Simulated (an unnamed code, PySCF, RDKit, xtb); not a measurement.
# C2H3BrCuF: from the formula to a structure, part 2 of 2

Only the formula C2H3BrCuF is given. Aim: find the structure of lowest free energy at 298.15 K, then its properties.

xtb, the unnamed code and PySCF; isolated molecules.

### Step 12. Putting it together

Energies in kcal/mol from c302a; G adds the thermal terms to the CCSD(T)/def2-SVP + MP2/def2-TZVPP - MP2/def2-SVP energy. The columns left of the relaxed level are at the tight-binding geometries.

```
label                   SMILES     spin  GFN2-xTB  HF/STO-3G  r2SCAN-D4/def2-SVP  PBE0-D3(BJ)/def2-SVP  HF/def2-SVP  MP2/def2-SVP  CCSD(T)/def2-SVP + MP2/def2-TZVPP - MP2/def2-SVP     G  share at equilibrium     T1
c302a  [CH3][C]([F])[Cu][Br] ‡  singlet       0.0        0.0                 0.0                   0.0          0.0           0.0                                               0.0   0.0               100.0 %  0.030
c739a  [CH3][C]([Br])[Cu][F] ‡  singlet       8.1       47.5                26.0                  28.8         43.5          28.1                                              17.0  16.6               < 0.1 %  0.038
c910a   [F][CH2][CH][Cu][Br] ‡  singlet      12.9        2.0                19.1                  19.4         20.1          22.7                                              16.6  17.1               < 0.1 %  0.040
```

‡ marks the bonded skeleton alone, with all bonds drawn single: no Lewis structure was assigned that passes a check against the bond lengths.

Lowest found: c302a, `[CH3][C]([F])[Cu][Br]` ‡, a singlet of point group C1. Bond lengths: C1–C2 1.471 Å, C2–Cu4 1.848 Å, Br3–Cu4 2.225 Å, C2–F5 1.304 Å, C1–H6 1.109 Å, C1–H7 1.101 Å, C1–H8 1.099 Å. Angles: C1–C2–Cu4 127.0°, C1–C2–F5 110.4°, Cu4–C2–F5 122.5°, C2–Cu4–Br3 177.0°, C2–C1–H6 105.2°, C2–C1–H7 113.5°, C2–C1–H8 110.8°, H6–C1–H7 108.5°, H6–C1–H8 105.8°, H7–C1–H8 112.4°.

```xyz
8

C    -0.3681    0.4061    0.7145
C     0.7130   -0.5272    1.0647
Br    3.2320   -2.3225   -1.5843
Cu    1.8825   -1.3632   -0.0974
F     0.7254   -0.7459    2.3502
H    -1.2122   -0.2349    0.3878
H    -0.7057    1.0229    1.5611
H    -0.0941    1.0106   -0.1614
```

‡ marks the bonded skeleton alone, with all bonds drawn single: no Lewis structure was assigned that passes a check against the bond lengths.

### Step 13. Density, orbitals and dipole (PBE0/def2-TZVPD)

File input.yaml:

```yaml
crystal:
  periodic: [false, false, false]
  atoms:
    - symbol: C
      position_ang: [-0.368126, 0.406102, 0.714466]
    - symbol: C
      position_ang: [0.712983, -0.527169, 1.064685]
    - symbol: Br
      position_ang: [3.231969, -2.322540, -1.584290]
    - symbol: Cu
      position_ang: [1.882462, -1.363170, -0.097358]
    - symbol: F
      position_ang: [0.725424, -0.745907, 2.350224]
    - symbol: H
      position_ang: [-1.212151, -0.234948, 0.387808]
    - symbol: H
      position_ang: [-0.705671, 1.022945, 1.561070]
    - symbol: H
      position_ang: [-0.094054, 1.010611, -0.161423]
basis:
  gaussian: {orbitals: def2-TZVPD}
hamiltonian: {xc: pbe0}
output: {forces: true, orbitals: {seedname: orbitals}}
```

The run is started by

```bash
$ dft run input.yaml --threads 2 --pin off --max-ram 4350MiB --events-out events.jsonl --progress --plain --runs-dir runs
```

What it wrote (excerpt; [...] marks lines left out):

```text
Warning: RAYON_NUM_THREADS=2 ignored (pool sized by the plan → 2); use --threads N
Functional definition: PBE0
  name "PBE0"
[...]
1718 factors; their error is unknown
[...]
mean field -119509.49233165 eV, -4391.8928367449 hartree, gradient 2.1e-5 eV, S^2 0.000000; 0 other end points of the search recorded, 0 dependent functions left out
[...]
reference -119509.49238203 eV, -4391.8928385963 hartree; 44, 44 occupied and 202, 202 virtual orbitals, 1718 factors
[...]
Atom 3 at     1.882462    -1.363170    -0.097358 Å, force     0.032100    -0.015184     0.006423 eV/Å
Atom 4 at     0.725424    -0.745907     2.350224 Å, force     0.004455    -0.014661     0.116548 eV/Å
Atom 5 at    -1.212151    -0.234948     0.387808 Å, force     0.171280     0.122167     0.072018 eV/Å
Atom 6 at    -0.705671     1.022945     1.561070 Å, force     0.075103    -0.145478    -0.217893 eV/Å
Atom 7 at    -0.094054     1.010611    -0.161423 Å, force    -0.050397    -0.160813     0.221589 eV/Å
Dipole moment:    -1.099529     0.804321     0.702238 e Å
```

It took 16 s on 2 threads of Arm Neoverse V1, shared host; peak memory 0.96 GiB.

### Step 14. Frequencies after a tight-binding relaxation (GFN2-xTB)

File start.xyz:

```xyz
8
c302a
C     -0.368126     0.406102     0.714466
C      0.712983    -0.527169     1.064685
Br     3.231969    -2.322540    -1.584290
Cu     1.882462    -1.363170    -0.097358
F      0.725424    -0.745907     2.350224
H     -1.212151    -0.234948     0.387808
H     -0.705671     1.022945     1.561070
H     -0.094054     1.010611    -0.161423
```

The run is started by

```bash
$ xtb start.xyz --gfn 2 --ohess tight
```

What it wrote (excerpt; [...] marks lines left out):

```text
[...]
         ::                     SUMMARY                     ::
         :::::::::::::::::::::::::::::::::::::::::::::::::::::
         :: total energy             -18.500168695258 Eh    ::
         :: gradient norm              0.000174350828 Eh/a0 ::
         :: HOMO-LUMO gap              0.751223865251 eV    ::
         ::.................................................::
         :: SCC energy               -18.592648958854 Eh    ::
         :: -> isotropic ES            0.026127121639 Eh    ::
         :: -> anisotropic ES          0.001487046379 Eh    ::
         :: -> anisotropic XC         -0.028351314996 Eh    ::
         :: -> dispersion             -0.004178639360 Eh    ::
         :: repulsion energy           0.092480263595 Eh    ::
         :: add. restraining           0.000000000000 Eh    ::
         :: total charge               0.000000002019 e     ::
         :::::::::::::::::::::::::::::::::::::::::::::::::::::
[...]
          | TOTAL ENERGY              -18.500168695283 Eh   |
          | TOTAL ENTHALPY            -18.448231234242 Eh   |
          | TOTAL FREE ENERGY         -18.491081055001 Eh   |
          | GRADIENT NORM               0.000174212712 Eh/α |
[...]
```

### Step 15. Electronic excitations (TD-B3LYP/def2-SVPD)

An in-house driver calls PySCF's response routines at TD-B3LYP/def2-SVPD; it has no typed input.

What it wrote:

```text
coarse grid: 37848 points
cycle   1  E = -4390.1339401459  dE =  7.268e-01  |g| = 3.743e+00  |ddm| = 4.906e+00
cycle   2  E = -4387.4565945321  dE =  2.677e+00  |g| = 4.232e+00  |ddm| = 2.708e+01
cycle   3  E = -4391.5263269388  dE = -4.070e+00  |g| = 1.548e+00  |ddm| = 2.657e+01
cycle   4  E = -4391.8672294317  dE = -3.409e-01  |g| = 7.891e-01  |ddm| = 1.709e+00
cycle   5  E = -4391.9541905397  dE = -8.696e-02  |g| = 2.335e-01  |ddm| = 7.415e-01
cycle   6  E = -4391.9635736487  dE = -9.383e-03  |g| = 8.296e-02  |ddm| = 3.711e-01
cycle   7  E = -4391.9646339618  dE = -1.060e-03  |g| = 3.437e-02  |ddm| = 9.847e-02
cycle   8  E = -4391.9647710017  dE = -1.370e-04  |g| = 1.605e-02  |ddm| = 2.555e-02
cycle   9  E = -4391.9648139470  dE = -4.295e-05  |g| = 4.657e-03  |ddm| = 2.472e-02
cycle  10  E = -4391.9648174868  dE = -3.540e-06  |g| = 1.903e-03  |ddm| = 7.530e-03
final grid: 76248 points
cycle  11  E = -4391.9648453877  dE =  6.992e-06  |g| = 6.879e-03  |ddm| = 1.027e-02
cycle  12  E = -4391.9647402127  dE =  1.052e-04  |g| = 2.707e-02  |ddm| = 3.417e-02
cycle  13  E = -4391.9648529551  dE = -1.127e-04  |g| = 8.881e-04  |ddm| = 2.683e-02
cycle  14  E = -4391.9648531645  dE = -2.095e-07  |g| = 9.817e-05  |ddm| = 1.497e-03
cycle  15  E = -4391.9648531666  dE = -2.048e-09  |g| = 2.831e-05  |ddm| = 1.530e-04
cycle  16  E = -4391.9648531667  dE = -9.913e-11  |g| = 1.295e-05  |ddm| = 3.843e-05
converged SCF energy = -4391.9648531667

Static polarisability (au): isotropic 83.673, principal 57.519 64.151 129.350

Singlet excitations
state   eV       nm        f      main configurations
  1   2.0078    617.5   0.00002   H->L 0.97
  2   2.3060    537.7   0.00341   H-2->L 0.90, H-3->L 0.09
  3   2.6384    469.9   0.11103   H-1->L 0.98
  4   3.1824    389.6   0.00032   H-5->L 0.65, H-3->L 0.32
  5   3.2074    386.6   0.00130   H-4->L 0.99
  6   3.2855    377.4   0.00016   H-3->L 0.57, H-5->L 0.34
  7   3.7147    333.8   0.00006   H-6->L 0.97
  8   4.7603    260.5   0.07065   H-7->L 0.90

Triplet excitations (Tamm-Dancoff, eV): 1.7952 1.8832 1.9267
```

The roots found:

```
excited state  energy (eV)  strength
            1        2.008    0.0000
            2        2.306    0.0034
            3        2.638    0.1110
            4        3.182    0.0003
            5        3.207    0.0013
            6        3.285    0.0002
            7        3.715    0.0001
            8        4.760    0.0707
```

### Step 16. NMR shieldings (GIAO PBE0/pcSseg-1)

An in-house driver calls PySCF's response routines at GIAO PBE0/pcSseg-1; it has no typed input.

What it wrote:

```text
coarse grid: 37848 points
cycle   1  E = -4389.2397280772  dE =  8.324e-01  |g| = 4.810e+00  |ddm| = 3.009e+00
cycle   2  E = -4383.4282995928  dE =  5.811e+00  |g| = 9.190e+00  |ddm| = 8.032e+00
cycle   3  E = -4390.9394395694  dE = -7.511e+00  |g| = 2.040e+00  |ddm| = 6.736e+00
cycle   4  E = -4391.1520906188  dE = -2.127e-01  |g| = 1.056e+00  |ddm| = 1.308e+00
cycle   5  E = -4391.3455383609  dE = -1.934e-01  |g| = 1.619e-01  |ddm| = 7.707e-01
cycle   6  E = -4391.3463998281  dE = -8.615e-04  |g| = 1.481e-01  |ddm| = 1.699e-01
cycle   7  E = -4391.3498892620  dE = -3.489e-03  |g| = 1.447e-02  |ddm| = 8.909e-02
cycle   8  E = -4391.3499232965  dE = -3.403e-05  |g| = 3.054e-03  |ddm| = 1.452e-02
cycle   9  E = -4391.3499246376  dE = -1.341e-06  |g| = 2.536e-03  |ddm| = 4.246e-03
final grid: 76248 points
cycle  10  E = -4391.3499345943  dE =  8.236e-06  |g| = 9.534e-03  |ddm| = 5.878e-03
cycle  11  E = -4391.3498149173  dE =  1.197e-04  |g| = 3.756e-02  |ddm| = 1.947e-02
cycle  12  E = -4391.3499434802  dE = -1.286e-04  |g| = 1.416e-03  |ddm| = 1.465e-02
cycle  13  E = -4391.3499439442  dE = -4.640e-07  |g| = 8.422e-05  |ddm| = 1.295e-03
cycle  14  E = -4391.3499439451  dE = -9.186e-10  |g| = 1.950e-05  |ddm| = 5.252e-05
converged SCF energy = -4391.3499439451

GIAO shielding tensors (ppm)
atom      isotropic    diamagn.    paramagn.     s11        s22        s33       span
  0 C      134.756     251.553    -116.798     83.454    135.828    184.985    101.531
  1 C     -172.191     247.522    -419.713   -556.256    -18.978     58.662    614.919
  2 Br    2750.094    3123.495    -373.401   2546.782   2708.194   2995.307    448.525
  3 Cu     189.300    2404.534   -2215.235   -997.774    120.507   1445.167   2442.941
  4 F     -103.631     472.070    -575.701   -440.187   -282.705    411.999    852.186
  5 H       28.638      28.437       0.201     25.644     27.899     32.372      6.728
  6 H       28.612      28.093       0.520     25.371     27.132     33.333      7.962
  7 H       27.197      29.637      -2.439     24.311     27.842     29.438      5.127
```

Isotropic shieldings (absolute, not shifts; non-relativistic, which misses 10 ppm and more beside bromine and heavier atoms):

```
atoms  shielding (ppm)
   C1            134.8
   C2           -172.2
  Br3           2750.1
  Cu4            189.3
   F5           -103.6
   H6            28.64
   H7            28.61
   H8            27.20
```

### Step 17. The cation at the same geometry (PBE0/def2-TZVPD)

input.yaml: that of step 13 with these lines changed.

```diff
@@ -21,3 +21,4 @@
   gaussian: {orbitals: def2-TZVPD}
-hamiltonian: {xc: pbe0}
-output: {forces: true, orbitals: {seedname: orbitals}}
+total_charge: 1
+magnetization: {spin_polarized: true, initial_magnetization: 1}
+hamiltonian: {xc: {name: PBE0}}
```

The run is started by

```bash
$ dft run input.yaml --threads 2 --pin off --max-ram 4350MiB --events-out events.jsonl --progress --plain --runs-dir runs
```

What it wrote (excerpt; [...] marks lines left out):

```text
Warning: RAYON_NUM_THREADS=2 ignored (pool sized by the plan → 2); use --threads N
[... 2 set-up lines as earlier in the session ...]
[...]
1718 factors; their error is unknown
[...]
mean field -119500.40674208 eV, -4391.5589474867 hartree, gradient 9.5e-6 eV, S^2 0.755242; 6 other end points of the search recorded, 0 dependent functions left out
reference -119500.40679046 eV, -4391.5589492643 hartree; 44, 43 occupied and 202, 203 virtual orbitals, 1718 factors
Total energy: -119500.40679046 eV, -4391.5589492643 hartree
```

It took 86 s on 2 threads of Arm Neoverse V1, shared host; peak memory 1.8 GiB.

Difference from the parent: 9.09 eV.

### Step 18. The anion at the same geometry (PBE0/def2-TZVPD)

input.yaml: that of step 17 with these lines changed.

```diff
@@ -1 +1,4 @@
+basis:
+  gaussian:
+    orbitals: def2-TZVPD
 crystal:
@@ -19,6 +22,9 @@
       position_ang: [-0.094054, 1.010611, -0.161423]
-basis:
-  gaussian: {orbitals: def2-TZVPD}
-total_charge: 1
-magnetization: {spin_polarized: true, initial_magnetization: 1}
-hamiltonian: {xc: {name: PBE0}}
+total_charge: -1
+magnetization:
+  spin_polarized: true
+  initial_magnetization: 1
+hamiltonian:
+  xc: {name: PBE0}
+scf:
+  lower_state_search: off
```

The run is started by

```bash
$ dft run input.yaml --threads 2 --pin off --max-ram 4350MiB --events-out events.jsonl --progress --plain --runs-dir runs
```

What it wrote (excerpt; [...] marks lines left out):

```text
Warning: RAYON_NUM_THREADS=2 ignored (pool sized by the plan → 2); use --threads N
[... 2 set-up lines as earlier in the session ...]
[...]
1718 factors; their error is unknown
[...]
mean field -119511.24731819 eV, -4391.9573313106 hartree, gradient 5.4e-6 eV, S^2 0.756145; 0 other end points of the search recorded, 0 dependent functions left out
reference -119511.24736561 eV, -4391.9573330531 hartree; 45, 44 occupied and 201, 202 virtual orbitals, 1718 factors
Total energy: -119511.24736561 eV, -4391.9573330531 hartree
Checks for a lower state left out: stability, starts, cluster_reference, orbital_swaps, neighbouring_geometries, increment
```

Run time: 16 s. Hardware: 2 threads of Arm Neoverse V1, shared host; peak memory 1.1 GiB.

Parent less the species with the added electron: 1.75 eV.

### Step 19. The triplet at the same geometry (PBE0/def2-TZVPD)

File input.yaml:

```yaml
crystal:
  periodic: [false, false, false]
  atoms:
    - {symbol: C, position_ang: [-0.368126, 0.406102, 0.714466]}
    - {symbol: C, position_ang: [0.712983, -0.527169, 1.064685]}
    - {symbol: Br, position_ang: [3.231969, -2.322540, -1.584290]}
    - {symbol: Cu, position_ang: [1.882462, -1.363170, -0.097358]}
    - {symbol: F, position_ang: [0.725424, -0.745907, 2.350224]}
    - {symbol: H, position_ang: [-1.212151, -0.234948, 0.387808]}
    - {symbol: H, position_ang: [-0.705671, 1.022945, 1.561070]}
    - {symbol: H, position_ang: [-0.094054, 1.010611, -0.161423]}
basis:
  gaussian: {orbitals: def2-TZVPD}
magnetization: {spin_polarized: true, initial_magnetization: 2}
hamiltonian: {xc: pbe0}
```

The run is started by

```bash
$ dft run input.yaml --threads 2 --pin off --max-ram 4350MiB --events-out events.jsonl --progress --plain --runs-dir runs
```

What it wrote (excerpt; [...] marks lines left out):

```text
Warning: RAYON_NUM_THREADS=2 ignored (pool sized by the plan → 2); use --threads N
[... 2 set-up lines as earlier in the session ...]
[...]
1718 factors; their error is unknown
[...]
mean field -119507.71574877 eV, -4391.8275485283 hartree, gradient 2.6e-5 eV, S^2 2.006842; 6 other end points of the search recorded, 0 dependent functions left out
reference -119507.71580398 eV, -4391.8275505569 hartree; 45, 43 occupied and 201, 203 virtual orbitals, 1718 factors
Total energy: -119507.71580398 eV, -4391.8275505569 hartree
```

Wall time 86 s (2 threads of Arm Neoverse V1, shared host); peak memory 1.8 GiB.

It lies 1.78 eV above the singlet.

### Step 20. What came out

This closing draws on all 2 parts.

| quantity | value |
| --- | --- |
| lowest structure found | [CH3][C]([F])[Cu][Br] ‡, singlet, C1 |
| next finalist | [CH3][C]([Br])[Cu][F] ‡, singlet, 16.6 kcal/mol higher in G |
| share at equilibrium, among the finalists | 100.0 % |
| funnel | 38 starts, 28 minima at GFN2-xTB, 19 screening runs, 3 relaxed, 3 ranked |
| harmonic wavenumbers, lowest and highest (PBE0-D3(BJ)/def2-SVP) | 55 and 3192 cm⁻¹ |
| rotational constants, same geometry | 0.3481, 0.02569, 0.02404 cm⁻¹ |
| dipole moment (PBE0/def2-TZVPD) | 7.36 D |
| HOMO energy (PBE0/def2-TZVPD) | -7.02 eV |
| LUMO energy (PBE0/def2-TZVPD) | -3.60 eV |
| HOMO–LUMO gap (PBE0/def2-TZVPD) | 3.42 eV |
| lowest excitation (TD-B3LYP/def2-SVPD) | 2.01 eV (f = 0.000) |
| strongest of the states computed, same level | 2.64 eV (f = 0.111) |
| lowest triplet excitation, same level, Tamm-Dancoff | 1.80 eV |
| vertical ionisation energy | 9.09 eV |
| vertical electron affinity | 1.75 eV |
| vertical triplet less singlet | +1.78 eV |

**Reading.** `[CH3][C]([F])[Cu][Br]` ‡ comes out lowest. The margin of 16.6 kcal/mol over the next finalist is beyond the usual error of the last level; it says nothing of structures that weren't ranked. GFN2-xTB, HF/STO-3G, r2SCAN-D4/def2-SVP, PBE0-D3(BJ)/def2-SVP, HF/def2-SVP and MP2/def2-SVP already put its bonding pattern lowest among the structures in one piece. A large T1 diagnostic among the finalists warns that one reference determinant may not suffice. It concerns: the winner; the finalist [CH3][C]([Br])[Cu][F] ‡ (singlet); the finalist [F][CH2][CH][Cu][Br] ‡ (singlet). One minimum inside the window was never screened. Lowest found is not proven lowest: the search is finite, and each finalist counts with one conformer. Patterns outside the rules of the enumeration were met only by chance.

‡ marks the bonded skeleton alone, with all bonds drawn single: no Lewis structure was assigned that passes a check against the bond lengths.
